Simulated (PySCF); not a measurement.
# C4H7F3S: a tour of settings, part 2 of 2

PySCF 2.14.0. Atoms count from 0. Earlier steps stand in the parts before.

## 6. TDDFT and polarisability: PBE0/def2-SVPD

Job settings and geometry (Å):

```
{"job": {"kind": "uv", "xc": "PBE0", "basis": "def2-SVPD", "nstates": 25, "ntriplets": 0, "tda": true, "scf": {"max_cycle": 77}}, "charge": 0, "multiplicity": 1}
C     -1.919264     0.032049    -0.392413
C      0.312307     2.442003     2.752295
S     -0.125444    -0.183295     1.751613
C      1.041441    -0.962558     0.590394
C      1.957529     0.020063    -0.111799
F      2.475960     0.944021     0.699512
F      1.344410     0.679598    -1.108684
F      2.996335    -0.619752    -0.680389
H     -2.430594    -0.812520     0.064316
H     -2.659581     0.667023    -0.873994
H     -1.243658    -0.334400    -1.161986
H     -1.869815     1.301062     1.354967
H     -0.554015     1.609847     0.209049
H      0.502434    -1.541655    -0.159224
H      1.655256    -1.626861     1.198454
```

Method: TDA PBE0/def2-SVPD, vertical, gas phase, core orbitals frozen in the response.

What it wrote:

```text
final grid: 129000 points
cycle   1  E = -851.9545850037  dE =  1.104e+00  |g| = 1.267e+00  |ddm| = 4.437e+00
cycle   2  E = -844.6942138676  dE =  7.260e+00  |g| = 3.957e+00  |ddm| = 4.932e+00
cycle   3  E = -850.6881045162  dE = -5.994e+00  |g| = 2.209e+00  |ddm| = 3.158e+00
cycle   4  E = -852.5380886226  dE = -1.850e+00  |g| = 6.708e-01  |ddm| = 2.775e+00
cycle   5  E = -850.3169021081  dE =  2.221e+00  |g| = 2.408e+00  |ddm| = 2.945e+00
cycle   6  E = -850.8436689079  dE = -5.268e-01  |g| = 2.120e+00  |ddm| = 3.966e-01
cycle   7  E = -851.3199228683  dE = -4.763e-01  |g| = 1.816e+00  |ddm| = 3.884e-01
cycle   8  E = -851.3665353493  dE = -4.661e-02  |g| = 1.777e+00  |ddm| = 8.462e-02
cycle   9  E = -851.3689848863  dE = -2.450e-03  |g| = 1.776e+00  |ddm| = 4.109e-03
cycle  10  E = -852.5250067209  dE = -1.156e+00  |g| = 6.246e-01  |ddm| = 2.710e+00
cycle  11  E = -852.6687401753  dE = -1.437e-01  |g| = 1.524e-01  |ddm| = 9.869e-01
cycle  12  E = -852.6757042229  dE = -6.964e-03  |g| = 6.302e-02  |ddm| = 3.015e-01
cycle  13  E = -852.6772474185  dE = -1.543e-03  |g| = 2.308e-02  |ddm| = 1.145e-01
cycle  14  E = -852.6774283273  dE = -1.809e-04  |g| = 9.829e-03  |ddm| = 4.516e-02
cycle  15  E = -852.6775070488  dE = -7.872e-05  |g| = 4.532e-03  |ddm| = 3.956e-02
cycle  16  E = -852.6775530385  dE = -4.599e-05  |g| = 2.928e-03  |ddm| = 2.999e-02
cycle  17  E = -852.6776104125  dE = -5.737e-05  |g| = 1.982e-03  |ddm| = 5.129e-02
cycle  18  E = -852.6776463204  dE = -3.591e-05  |g| = 1.443e-03  |ddm| = 4.302e-02
cycle  19  E = -852.6776575065  dE = -1.119e-05  |g| = 1.129e-03  |ddm| = 1.423e-02
cycle  20  E = -852.6776780152  dE = -2.051e-05  |g| = 1.194e-03  |ddm| = 2.749e-02
cycle  21  E = -852.6777034684  dE = -2.545e-05  |g| = 9.630e-04  |ddm| = 3.567e-02
cycle  22  E = -852.6777341093  dE = -3.064e-05  |g| = 9.355e-04  |ddm| = 5.139e-02
cycle  23  E = -852.6777650070  dE = -3.090e-05  |g| = 9.946e-04  |ddm| = 6.557e-02
cycle  24  E = -852.6777857579  dE = -2.075e-05  |g| = 5.893e-04  |ddm| = 5.897e-02
cycle  25  E = -852.6777988592  dE = -1.310e-05  |g| = 1.483e-03  |ddm| = 7.033e-02
cycle  26  E = -852.6778004485  dE = -1.589e-06  |g| = 4.633e-04  |ddm| = 5.634e-03
cycle  27  E = -852.6778024654  dE = -2.017e-06  |g| = 4.019e-04  |ddm| = 2.203e-02
cycle  28  E = -852.6778030460  dE = -5.805e-07  |g| = 1.515e-04  |ddm| = 9.053e-03
cycle  29  E = -852.6778034898  dE = -4.439e-07  |g| = 1.872e-04  |ddm| = 1.696e-02
cycle  30  E = -852.6778034998  dE = -9.941e-09  |g| = 1.446e-04  |ddm| = 1.893e-03
cycle  31  E = -852.6778035170  dE = -1.727e-08  |g| = 5.595e-05  |ddm| = 9.966e-04
cycle  32  E = -852.6778035235  dE = -6.427e-09  |g| = 8.918e-06  |ddm| = 1.050e-03
cycle  33  E = -852.6778035247  dE = -1.231e-09  |g| = 7.031e-06  |ddm| = 3.816e-04
cycle  34  E = -852.6778035250  dE = -3.142e-10  |g| = 5.294e-06  |ddm| = 1.220e-04
converged SCF energy = -852.6778035250

Static polarisability (au): isotropic 126.232, principal 89.568 121.970 167.158

Singlet excitations
state   eV       nm        f      main configurations
  1  -0.2527  -4906.4  -0.00003   H-1->L 0.79, H-1->L+3 0.08
  2   0.3458   3585.4   0.00034   H->L 0.85
  3   0.5640   2198.3   0.00052   H-1->L+2 0.60, H-1->L+3 0.22, H->L 0.09
  4   0.7967   1556.2   0.00152   H->L+1 0.91
  5   1.1026   1124.5   0.00042   H->L+2 0.80, H->L+3 0.14
  6   1.2531    989.4   0.00029   H->L+3 0.69, H-1->L+3 0.18
  7   1.4704    843.2   0.00147   H-1->L+3 0.35, H-1->L+1 0.17, H-1->L 0.12
  8   1.7886    693.2   0.00343   H-2->L 0.60
  9   2.1249    583.5   0.01823   H-2->L+2 0.39, H-1->L+1 0.17, H-2->L+1 0.16
 10   2.3406    529.7   0.00263   H-2->L+1 0.75, H-2->L+2 0.13
 11   3.8333    323.4   0.18648   H-2->L+3 0.60, H-2->L 0.11
 12   4.4712    277.3   0.05206   H-3->L 0.76
 13   5.1235    242.0   0.00660   H->L+4 0.88
 14   5.1715    239.7   0.02541   H-3->L+2 0.31, H-3->L+3 0.24, H-3->L+1 0.21
 15   5.1991    238.5   0.11358   H-3->L+1 0.47, H-3->L+2 0.20, H-3->L+3 0.08
 16   5.3981    229.7   0.04290   H-4->L 0.38, H-3->L+2 0.24, H-3->L+3 0.17
 17   5.4739    226.5   0.04181   H->L+5 0.69, H-3->L+1 0.08
 18   5.6608    219.0   0.10977   H-1->L+4 0.68, H-3->L+3 0.14
 19   5.8847    210.7   0.02245   H-4->L 0.22, H-3->L+3 0.19, H-1->L+4 0.19
 20   5.9082    209.9   0.04302   H->L+6 0.75
 21   6.0483    205.0   0.06463   H-1->L+5 0.79, H->L+6 0.09
 22   6.2172    199.4   0.16310   H-5->L 0.40, H-4->L+3 0.22
 23   6.2421    198.6   0.04724   H-5->L 0.54, H->L+7 0.12, H-4->L+3 0.10
 24   6.2867    197.2   0.04545   H->L+7 0.71
 25   6.4434    192.4   0.01495   H-1->L+6 0.75
```

Wall time 82 s (1 thread of Arm Neoverse V1, shared host); peak memory 0.95 GiB.

It converged, yet the result is unsound: one atom of the first bond was moved so that the bond is 3.0 times as long. Its HOMO lies at -5.72 eV, against -5.57 eV in step 2 (PBE/pcSseg-1), a different level, so the two don't compare directly.

## 7. Outcome

The summary covers parts 1 to 2.

| quantity | value |
| --- | --- |
| ¹³C shifts against TMS (PBE/pcSseg-1) | 140.1, 37.7, 32.9, 15.4 ppm |
| ¹H shifts against TMS (PBE/pcSseg-1, means over atoms taken as alike) | 3.19, 2.78, 1.38 ppm |
| ¹⁹F shifts against CFCl3 (PBE/pcSseg-1, means over atoms taken as alike) | -94.8 ppm |
| shieldings of S (PBE/pcSseg-1) | S2 465.2 ppm |
| largest coupling of the table (PBE0/6-31++G**) | ¹J(C,F) C4–F5, -238.5 Hz (mean over like pairs) |
| property runs in this session | 5, of which 2 failed and 1 gave unsound results |

In words: Single values in the summary come from the first sound run of each kind (PBE/pcSseg-1; PBE0/6-31++G**), which need not be the best level. At PBE/pcSseg-1: The largest span, 251 ppm, is at S2, where the paramagnetic term is -591 ppm. Of the pairs tabulated at PBE0/6-31++G**, C4–F5 (mean over like pairs) couples most strongly (-238.5 Hz; Fermi contact -218.5 Hz). Couplings across rotatable bonds belong to this one conformer; where others are populated, the observed values are averages. Density functionals describe couplings to fluorine poorly, F–F couplings above all, so those rows are rough. Couplings from bases without tight functions are rough.
